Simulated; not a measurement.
**C2H7BOS: molecular dynamics**

Aim: follow the molecule's vibrations and see whether its bonds hold. The start is relaxed first. Runs: 400 steps of 0.5 fs under a Langevin thermostat at 500 K; 400 steps of 0.5 fs at constant energy, with velocities drawn for 2000 K. SMILES of the start: BOCSC.

Method: UHF/STO-3G.

**1. The structure to begin with**

Bond lengths: B1–O2 1.442 Å, O2–C3 1.438 Å, C3–S4 1.807 Å, S4–C5 1.762 Å, B1–H6 1.195 Å, B1–H7 1.203 Å, C3–H8 1.057 Å, C3–H9 1.096 Å, C5–H10 1.084 Å, C5–H11 1.131 Å, C5–H12 1.100 Å. Angles (14 of 17 angles, heavy atoms first): B1–O2–C3 110.6°, O2–C3–S4 106.4°, C3–S4–C5 99.4°, O2–B1–H6 123.1°, O2–B1–H7 120.7°, O2–C3–H8 109.6°, O2–C3–H9 108.3°, S4–C3–H8 112.3°, S4–C3–H9 110.1°, S4–C5–H10 109.6°, S4–C5–H11 107.1°, S4–C5–H12 110.8°, H6–B1–H7 115.8°, H8–C3–H9 110.0°.

Coordinates:

```xyz
12

B     0.1879    1.5176    1.6790
O     0.0442    0.1910    1.1329
C    -0.9150    0.1864    0.0618
S    -0.9246   -1.4927   -0.6062
C     0.6733   -1.5161   -1.3493
H     0.9364    2.3320    1.2272
H    -0.5389    1.9030    2.5568
H    -1.8615    0.4761    0.4319
H    -0.5796    0.8949   -0.7041
H     0.8446   -2.4816   -1.8106
H     1.4273   -1.3760   -0.5187
H     0.7829   -0.6899   -2.0667
```

**2. Relaxing the start**

Contents of input.yaml:

```yaml
crystal:
  periodic: [false, false, false]
  atoms:
    - { symbol: B, position_ang: [0.1879, 1.5176, 1.679] }
    - { symbol: O, position_ang: [0.0442, 0.191, 1.1329] }
    - { symbol: C, position_ang: [-0.915, 0.1864, 0.0618] }
    - { symbol: S, position_ang: [-0.9246, -1.4927, -0.6062] }
    - { symbol: C, position_ang: [0.6733, -1.5161, -1.3493] }
    - { symbol: H, position_ang: [0.9364, 2.332, 1.2272] }
    - { symbol: H, position_ang: [-0.5389, 1.903, 2.5568] }
    - { symbol: H, position_ang: [-1.8615, 0.4761, 0.4319] }
    - { symbol: H, position_ang: [-0.5796, 0.8949, -0.7041] }
    - { symbol: H, position_ang: [0.8446, -2.4816, -1.8106] }
    - { symbol: H, position_ang: [1.4273, -1.376, -0.5187] }
    - { symbol: H, position_ang: [0.7829, -0.6899, -2.0667] }
magnetization:
  spin_polarized: true
basis:
  gaussian: { orbitals: STO-3G }
hamiltonian:
  xc: hf
relax:
  f_tol: 0.02
  max_steps: 40
```

Run with:

```bash
$ dft run input.yaml --threads 1 --pin off --max-ram 2048MiB --backend cpu --events-out ev --progress --plain --runs-dir out
```

The program printed, shortened:

```text
Warning: RAYON_NUM_THREADS=1 ignored (pool sized by the plan → 1); use --threads N
[...]
Functional definition: HF
[...]
524 factors; integrals over basis functions are off by at most 2.4e-5 eV
[...]
mean field -15518.11107720 eV, -570.2800635335 hartree, gradient 4.6e-5 eV, S^2 0.000000; 0 other end points of the search recorded, 0 dependent functions left out
[...]
reference -15518.11107720 eV, -570.2800635335 hartree; 24, 24 occupied and 12, 12 virtual orbitals, 524 factors
relax step   1: F+E_penalty+E_count = -15518.11107720 eV  Δ(F+E_penalty+E_count) = +0.000e0 eV  max|allowed force component| = 2.790e0 eV/Å  Δτ_max = 0.0000 Å  (31 SCF iters, accepted)
[...]
relax step   4: F+E_penalty+E_count = -15518.49304361 eV  Δ(F+E_penalty+E_count) = -4.699e-2 eV  max|allowed force component| = 5.163e-1 eV/Å  Δτ_max = 0.1050 Å  (31 SCF iters, accepted)
[...]
relax step   7: F+E_penalty+E_count = -15518.71919790 eV  Δ(F+E_penalty+E_count) = -1.375e-1 eV  max|allowed force component| = 1.594e0 eV/Å  Δτ_max = 0.1940 Å  (30 SCF iters, accepted)
[...]
relax step  10: F+E_penalty+E_count = -15519.34330718 eV  Δ(F+E_penalty+E_count) = -1.988e-1 eV  max|allowed force component| = 5.954e-1 eV/Å  Δτ_max = 0.1993 Å  (33 SCF iters, accepted)
[...]
relax step  11: F+E_penalty+E_count = -15519.38574713 eV  Δ(F+E_penalty+E_count) = -4.244e-2 eV  max|allowed force component| = 2.418e-1 eV/Å  Δτ_max = 0.2000 Å  (32 SCF iters, accepted)
[...]
relax step  12: F+E_penalty+E_count = -15519.40120292 eV  Δ(F+E_penalty+E_count) = -1.546e-2 eV  max|allowed force component| = 1.326e-1 eV/Å  Δτ_max = 0.1870 Å  (32 SCF iters, accepted)
[...]
525 factors; integrals over basis functions are off by at most 2.8e-5 eV
```

**3. More of the same log: start relaxed**

Output, continued, shortened:

```text
mean field -15519.40553995 eV, -570.3276341623 hartree, gradient 1.8e-5 eV, S^2 0.000000; 0 other end points of the search recorded, 0 dependent functions left out
[...]
reference -15519.40553995 eV, -570.3276341623 hartree; 24, 24 occupied and 12, 12 virtual orbitals, 525 factors
relax step  13: F+E_penalty+E_count = -15519.40553995 eV  Δ(F+E_penalty+E_count) = -4.337e-3 eV  max|allowed force component| = 2.231e-1 eV/Å  Δτ_max = 0.1090 Å  (33 SCF iters, accepted)
[...]
relax step  15: F+E_penalty+E_count = -15519.40763919 eV  Δ(F+E_penalty+E_count) = +3.132e-4 eV  max|allowed force component| = 1.458e-1 eV/Å  Δτ_max = 0.0838 Å  (26 SCF iters, rejected (line search))
[...]
relax step  17: F+E_penalty+E_count = -15519.41016961 eV  Δ(F+E_penalty+E_count) = -2.217e-3 eV  max|allowed force component| = 5.421e-2 eV/Å  Δτ_max = 0.0194 Å  (28 SCF iters, accepted)
[...]
Atom 2 at    -1.201042     0.262654    -0.077324 Å, force    -0.001388     0.001313    -0.005799 eV/Å
Atom 3 at    -0.994602    -1.398430    -0.746053 Å, force     0.006305     0.000383     0.001439 eV/Å
Atom 4 at     0.777652    -1.349494    -1.044970 Å, force     0.003118     0.001235    -0.002327 eV/Å
Atom 5 at     0.702446     2.017000     0.679419 Å, force    -0.002025    -0.008983     0.008032 eV/Å
Atom 6 at     0.712668     1.331346     2.584587 Å, force    -0.006849    -0.000557    -0.003649 eV/Å
Atom 7 at    -2.277702     0.448758     0.000325 Å, force     0.003582    -0.002885     0.002221 eV/Å
Atom 8 at    -0.776619     1.016421    -0.749296 Å, force     0.000270    -0.000171     0.000034 eV/Å
Atom 9 at     1.072594    -2.290747    -1.497408 Å, force    -0.003491     0.008166     0.005365 eV/Å
Atom 10 at     1.345015    -1.228529    -0.125930 Å, force    -0.005137    -0.000486    -0.007175 eV/Å
Atom 11 at     1.054063    -0.547679    -1.725017 Å, force    -0.002758    -0.005950     0.003177 eV/Å
Dipole moment:     0.005140     0.052520    -0.312449 e Å
```

Run time: 28 s. Hardware: 1 thread of Arm Neoverse V1, shared host; peak memory 0.13 GiB.

Relaxation path:

| step | energy from step 1 (eV) | largest force component (eV/Å) |
| --- | --- | --- |
| 1 | 0.0000 | 2.7899 |
| 2 | -0.1319 | 1.9959 |
| 3 | -0.3350 | 1.2245 |
| 4 | -0.3820 | 0.5163 |
| 5 | -0.4178 | 0.3758 |
| 6 | -0.4706 | 0.7743 |
| 7 | -0.6081 | 1.5937 |
| 8 | -0.8695 | 1.9924 |
| 9 | -1.0334 | 1.7527 |
| 10 | -1.2322 | 0.5954 |
| 11 | -1.2747 | 0.2418 |
| 12 | -1.2901 | 0.1326 |
| 13 | -1.2945 | 0.2231 |
| 14 | -1.2969 | 0.1904 |
| 15x | -1.2966 | 0.1458 |
| 16x | -1.2962 | 0.2019 |
| 17 | -1.2991 | 0.0542 |
| 18 | -1.2995 | 0.0198 |
| 19 | -1.2997 | 0.0226 |
| 20 | -1.2999 | 0.0194 |
| 21 | -1.3000 | 0.0090 |

Step 1 is the start. 2 steps were tried and not accepted (marked x).

After: Bond lengths: B1–O2 1.328 Å, O2–C3 1.436 Å, C3–S4 1.803 Å, S4–C5 1.798 Å, B1–H6 1.165 Å, B1–H7 1.162 Å, C3–H8 1.095 Å, C3–H9 1.095 Å, C5–H10 1.085 Å, C5–H11 1.087 Å, C5–H12 1.087 Å. Angles (14 of 17 angles, heavy atoms first): B1–O2–C3 121.2°, O2–C3–S4 112.1°, C3–S4–C5 98.6°, O2–B1–H6 121.9°, O2–B1–H7 117.2°, O2–C3–H8 107.8°, O2–C3–H9 110.4°, S4–C3–H8 107.2°, S4–C3–H9 111.2°, S4–C5–H10 108.3°, S4–C5–H11 112.1°, S4–C5–H12 112.0°, H6–B1–H7 120.9°, H8–C3–H9 107.9°.

**4. Run 1**

400 steps of 0.5 fs under a Langevin thermostat at 500 K, from the relaxed start.

Contents of input.yaml:

```yaml
crystal:
  periodic: [false, false, false]
  atoms:
    - { symbol: B, position_ang: [0.300761, 1.292815, 1.498307] }
    - { symbol: O, position_ang: [-0.638234, 0.390586, 1.237361] }
    - { symbol: C, position_ang: [-1.201042, 0.262654, -0.077324] }
    - { symbol: S, position_ang: [-0.994602, -1.39843, -0.746053] }
    - { symbol: C, position_ang: [0.777652, -1.349494, -1.04497] }
    - { symbol: H, position_ang: [0.702446, 2.017, 0.679419] }
    - { symbol: H, position_ang: [0.712668, 1.331346, 2.584587] }
    - { symbol: H, position_ang: [-2.277702, 0.448758, 0.000325] }
    - { symbol: H, position_ang: [-0.776619, 1.016421, -0.749296] }
    - { symbol: H, position_ang: [1.072594, -2.290747, -1.497408] }
    - { symbol: H, position_ang: [1.345015, -1.228529, -0.12593] }
    - { symbol: H, position_ang: [1.054063, -0.547679, -1.725017] }
magnetization:
  spin_polarized: true
basis:
  gaussian: { orbitals: STO-3G }
hamiltonian:
  xc: hf
md:
  timestep: 0.5
  n_steps: 400
  ensemble: nvt_langevin
  temperature: 500.0
  initial_velocities: maxwell_boltzmann
  seed: 649481
  friction: 0.5
```

Run with:

```bash
$ dft run input.yaml --threads 1 --pin off --max-ram 2048MiB --backend cpu --events-out ev --progress --plain --runs-dir out
```

The program printed, shortened:

```text
Warning: RAYON_NUM_THREADS=1 ignored (pool sized by the plan → 1); use --threads N
[...]
[... 1 set-up line as earlier in the session ...]
[...]
523 factors; integrals over basis functions are off by at most 1.9e-5 eV
[...]
mean field -15519.41106532 eV, -570.3278372158 hartree, gradient 3.5e-5 eV, S^2 0.000000; 0 other end points of the search recorded, 0 dependent functions left out
[...]
reference -15519.41106532 eV, -570.3278372158 hartree; 24, 24 occupied and 12, 12 virtual orbitals, 523 factors
md step     0: t =     0.00 fs  T =   458.3 K  F+E_penalty+E_count = -15519.41106532 eV  E_kin = 0.710930 eV  (31 SCF iters)
[...]
md step    25: t =    12.50 fs  T =   418.0 K  F+E_penalty+E_count = -15519.09580298 eV  E_kin = 0.648371 eV  (28 SCF iters)
[...]
md step    50: t =    25.00 fs  T =   468.1 K  F+E_penalty+E_count = -15518.87842896 eV  E_kin = 0.726124 eV  (28 SCF iters)
[...]
md step    75: t =    37.50 fs  T =   521.3 K  F+E_penalty+E_count = -15518.79354401 eV  E_kin = 0.808543 eV  (29 SCF iters)
[...]
md step    99: t =    49.50 fs  T =   408.9 K  F+E_penalty+E_count = -15518.91940022 eV  E_kin = 0.634287 eV  (27 SCF iters)
md step   100: t =    50.00 fs  T =   225.7 K  F+E_penalty+E_count = -15518.88628420 eV  E_kin = 0.350139 eV  (28 SCF iters)
```

**5. The log goes on: dynamics from the start**

Output, continued, shortened:

```text
md step   101: t =    50.50 fs  T =   341.8 K  F+E_penalty+E_count = -15518.91345679 eV  E_kin = 0.530121 eV  (28 SCF iters)
[...]
md step   133: t =    66.50 fs  T =   379.2 K  F+E_penalty+E_count = -15518.89876518 eV  E_kin = 0.588134 eV  (27 SCF iters)
[...]
md step   165: t =    82.50 fs  T =   543.1 K  F+E_penalty+E_count = -15519.00631884 eV  E_kin = 0.842343 eV  (28 SCF iters)
[...]
md step   197: t =    98.50 fs  T =   669.2 K  F+E_penalty+E_count = -15518.92015411 eV  E_kin = 1.038081 eV  (29 SCF iters)
[...]
md step   229: t =   114.50 fs  T =   575.0 K  F+E_penalty+E_count = -15518.92367520 eV  E_kin = 0.891961 eV  (28 SCF iters)
md step   230: t =   115.00 fs  T =   674.8 K  F+E_penalty+E_count = -15518.94441509 eV  E_kin = 1.046734 eV  (28 SCF iters)
md step   231: t =   115.50 fs  T =   530.0 K  F+E_penalty+E_count = -15518.91740040 eV  E_kin = 0.822032 eV  (28 SCF iters)
```

**6. The log goes on: dynamics from the start**

The log, continued, shortened:

```text
md step   232: t =   116.00 fs  T =   490.8 K  F+E_penalty+E_count = -15518.85979006 eV  E_kin = 0.761235 eV  (27 SCF iters)
[...]
md step   257: t =   128.50 fs  T =   381.7 K  F+E_penalty+E_count = -15518.81592054 eV  E_kin = 0.592038 eV  (26 SCF iters)
[...]
md step   282: t =   141.00 fs  T =   356.0 K  F+E_penalty+E_count = -15518.64298547 eV  E_kin = 0.552259 eV  (26 SCF iters)
[...]
md step   307: t =   153.50 fs  T =   428.1 K  F+E_penalty+E_count = -15518.74079151 eV  E_kin = 0.663981 eV  (27 SCF iters)
[...]
md step   398: t =   199.00 fs  T =   487.7 K  F+E_penalty+E_count = -15518.61939917 eV  E_kin = 0.756405 eV  (27 SCF iters)
md step   399: t =   199.50 fs  T =   617.2 K  F+E_penalty+E_count = -15518.62701894 eV  E_kin = 0.957374 eV  (27 SCF iters)
[...]
Atom 2 at    -1.221778     0.221984    -0.061732 Å, force     0.490572     0.171064     0.283063 eV/Å
Atom 3 at    -0.912994    -1.464044    -0.713929 Å, force     0.586477     1.020389     1.680564 eV/Å
Atom 4 at     0.814213    -1.170570    -1.173818 Å, force     1.025809    -2.612626     0.012063 eV/Å
Atom 5 at     0.740698     2.022782     0.491668 Å, force    -0.333584    -0.642663     1.741724 eV/Å
Atom 6 at     0.391461     1.892458     2.522791 Å, force     0.403156    -0.163306     1.084108 eV/Å
Atom 7 at    -2.302752     0.443726     0.074919 Å, force     0.586487    -0.427070    -0.817207 eV/Å
Atom 8 at    -0.743469     0.881965    -0.783560 Å, force    -0.595784     0.600248    -0.377403 eV/Å
Atom 9 at     1.108572    -2.072600    -1.737373 Å, force     0.007289     0.395392     0.720374 eV/Å
Atom 10 at     1.664701    -0.936662    -0.480839 Å, force    -1.934539    -0.408079    -0.029991 eV/Å
Atom 11 at     0.813179    -0.440911    -1.911829 Å, force     0.185786     2.201311    -1.562085 eV/Å
Dipole moment:     0.007477    -0.036535    -0.303148 e Å
```

Wall time 5.3 min (1 thread of Arm Neoverse V1, shared host); peak memory 0.093 GiB.

**7. What the atoms did**

One step in 16; energies are changes from step 0:

```
time (fs)  T (K)  potential energy change (meV/atom)
      0.0    458                                 0.0
      8.0    474                                31.2
     16.0    246                                26.7
     24.0    589                                31.2
     32.0    575                                55.0
     40.0    492                                44.5
     48.0    595                                36.1
     56.0    407                                40.8
     64.0    587                                42.6
     72.0    553                                39.9
     80.0    429                                27.6
     88.0    278                                35.0
     96.0    610                                37.5
    104.0    424                                35.7
    112.0    426                                51.7
    120.0    482                                56.3
    128.0    313                                50.9
    136.0    480                                58.7
    144.0    674                                72.6
    152.0    402                                48.2
    160.0    338                                42.6
    168.0    518                                53.2
    176.0    441                                45.1
    184.0    655                                39.9
    192.0    305                                33.9
    200.0    777                                61.6
```

time (fs), T (K) and a bar:
```
      0.0        458 ############
      8.5        564 ##################
     17.5        412 ##########
     26.0        481 ##############
     35.0        233 
     43.5        508 ###############
     52.0        518 ################
     61.0        341 ######
     69.5        437 ###########
     78.5        527 ################
     87.0        583 ###################
     95.5        509 ###############
    104.5        559 ##################
    113.0        510 ###############
    121.5        459 ############
    130.5        659 #######################
    139.0        490 ##############
    148.0        298 ####
    156.5        575 ###################
    165.0        558 ##################
    174.0        623 #####################
    182.5        530 ################
    191.5        377 ########
    200.0        777 ##############################
```

**8. Positions and forces**

Positions (Å) and forces (eV/Å):

```xyz
12
time_fs=25.0 T=468 dE=0.5326
B     0.264    1.304    1.478    1.557   -0.692    1.606
O    -0.711    0.444    1.279   -1.196   -0.961   -1.310
C    -1.250    0.199   -0.055   -1.480    0.310    1.194
S    -0.996   -1.424   -0.760    1.886    0.079    0.423
C     0.815   -1.173   -1.065   -0.397   -3.548    0.136
H     0.773    1.825    0.585    0.140    0.663   -0.122
H     0.714    1.323    2.606   -0.730    0.449   -1.515
H    -2.326    0.444   -0.014    0.255   -0.611    0.246
H    -0.883    0.858   -0.800    1.107    1.632   -0.442
H     1.113   -2.069   -1.692   -0.162    1.275    1.480
H     1.432   -1.155   -0.115   -1.063    0.178   -1.754
H     1.015   -0.352   -1.718    0.082    1.224    0.057
12
time_fs=50.0 T=226 dE=0.5248
B     0.254    1.273    1.450   -0.867    0.375    0.867
O    -0.726    0.375    1.230    0.783    0.727    0.770
C    -1.233    0.200   -0.083   -0.831   -0.723   -1.746
S    -0.963   -1.481   -0.757   -0.326    0.598    0.025
C     0.750   -1.229   -1.107    1.524   -2.404   -0.984
H     0.730    1.876    0.583    0.190   -0.074   -0.286
H     0.529    1.582    2.565   -0.109   -0.776   -0.764
H    -2.337    0.213   -0.080    0.362    0.812    0.542
H    -0.862    1.013   -0.763   -0.404   -1.077    0.570
H     1.302   -2.018   -1.682   -1.577    0.977    0.278
H     1.301   -1.171   -0.228    1.115   -0.104    2.430
H     0.924   -0.292   -1.531    0.140    1.669   -1.702
12
time_fs=75.0 T=467 dE=0.7047
B     0.289    1.272    1.425   -1.828   -1.795    1.829
O    -0.686    0.364    1.174    1.108    1.219   -0.093
C    -1.272    0.149   -0.135   -2.848    3.538   -0.360
S    -0.970   -1.485   -0.734    0.642   -0.901   -0.319
C     0.797   -1.232   -1.068    0.032    0.541   -2.194
H     0.779    1.838    0.620    1.076    1.361   -2.082
H     0.627    1.490    2.540   -0.422   -0.557   -0.640
H    -2.399    0.387    0.050    2.277   -1.392   -0.581
H    -1.035    0.908   -0.979    0.510   -1.148    2.317
H     1.165   -2.104   -1.677   -0.130    1.097    1.600
H     1.365   -0.990   -0.174    0.197   -1.052    0.156
H     0.976   -0.337   -1.709   -0.614   -0.912    0.368
12
time_fs=100.0 T=622 dE=0.4012
B     0.308    1.292    1.413   -1.798   -1.271    2.333
O    -0.703    0.423    1.206    0.082    0.382   -1.815
C    -1.254    0.215   -0.146   -0.164   -0.937    1.841
S    -0.936   -1.463   -0.763    0.207    0.590    0.846
C     0.820   -1.253   -1.036   -0.521    0.045   -4.287
H     0.834    1.931    0.631    0.351    0.304   -0.742
H     0.504    1.363    2.586    0.577    0.281   -1.010
H    -2.353    0.234   -0.059    0.412    0.634    0.034
H    -0.895    1.018   -0.782   -0.044    0.048   -0.609
H     1.198   -2.167   -1.525   -0.045    0.422    0.914
H     1.442   -0.962   -0.225    0.388    0.121    1.109
H     0.886   -0.493   -1.859    0.555   -0.618    1.387
12
time_fs=125.0 T=531 dE=0.4710
B     0.288    1.243    1.451    1.488    0.973   -0.368
O    -0.740    0.466    1.225   -0.943   -1.225   -0.409
C    -1.310    0.186   -0.072    1.173   -1.039   -0.026
S    -0.887   -1.482   -0.748   -1.770    0.830    0.176
C     0.817   -1.281   -1.135    2.546   -1.439   -1.873
H     0.792    1.887    0.603   -0.286   -0.240    0.189
H     0.763    1.279    2.522   -0.454   -0.051   -0.149
H    -2.384    0.141    0.082   -0.436    0.355   -0.211
H    -1.036    0.949   -0.813   -0.204    0.154    0.281
H     1.221   -2.201   -1.669   -0.997    0.911    2.032
H     1.320   -1.103   -0.189    0.913   -0.115   -0.439
H     1.149   -0.562   -1.892   -1.030    0.887    0.796
12
time_fs=150.0 T=426 dE=0.5334
B     0.297    1.320    1.466    1.675    1.967    1.290
O    -0.691    0.521    1.263   -2.111   -3.391   -0.970
C    -1.271    0.130   -0.040    0.099   -0.424    2.838
S    -0.933   -1.518   -0.731    1.451    1.487    1.003
C     0.837   -1.216   -1.067   -0.695   -1.032   -1.485
H     0.776    1.969    0.648    0.303    0.065   -0.750
H     0.689    1.508    2.577   -0.515   -0.485   -0.815
H    -2.351    0.166    0.153    0.075    0.419   -0.588
H    -0.914    0.872   -0.703   -0.161    1.294   -1.637
H     1.102   -2.063   -1.684    0.430   -0.336    0.009
H     1.500   -1.250   -0.202   -0.385    0.571   -0.065
H     1.012   -0.357   -1.740   -0.164   -0.136    1.169
12
time_fs=175.0 T=477 dE=0.4813
B     0.257    1.470    1.516   -1.085    1.186   -0.483
O    -0.683    0.557    1.291   -0.162   -1.113   -0.505
C    -1.230    0.200    0.001   -0.785   -0.507   -0.480
S    -0.891   -1.475   -0.718   -1.214    1.665    1.260
C     0.794   -1.175   -1.130   -0.802    0.410   -2.197
H     0.724    2.100    0.615    0.052   -0.660    0.860
H     0.355    1.777    2.658    0.651   -0.360   -0.757
H    -2.327    0.209    0.095    0.257    0.097    0.418
H    -1.019    0.976   -0.745    0.493   -0.076    0.080
H     1.085   -2.010   -1.745    0.934   -0.396    0.393
H     1.330   -1.036   -0.241    1.753   -0.236    1.195
H     0.921   -0.291   -1.756   -0.094   -0.010    0.216
12
time_fs=200.0 T=777 dE=0.7394
B     0.236    1.486    1.475   -0.148    0.939   -3.972
O    -0.667    0.553    1.221   -0.274   -1.073    1.237
C    -1.222    0.222   -0.062    0.491    0.171    0.283
S    -0.913   -1.464   -0.714    0.587    1.020    1.681
C     0.814   -1.171   -1.174    1.026   -2.613    0.012
H     0.741    2.023    0.492   -0.334   -0.643    1.742
H     0.392    1.893    2.523    0.403   -0.163    1.084
H    -2.303    0.444    0.075    0.587   -0.427   -0.817
H    -0.744    0.882   -0.784   -0.596    0.600   -0.377
H     1.109   -2.073   -1.737    0.007    0.395    0.720
H     1.665   -0.937   -0.481   -1.935   -0.408   -0.030
H     0.813   -0.441   -1.912    0.186    2.201   -1.562
```

On run 1: Against a set 500 K the second half averages 491 K with a spread of 100 K. A friction of 0.5 per fs wipes out velocities within 2 fs: the temperature is held, but the motion is overdamped and says nothing of rates. The bonds all hold.

(Continued in part 2 of 2.)
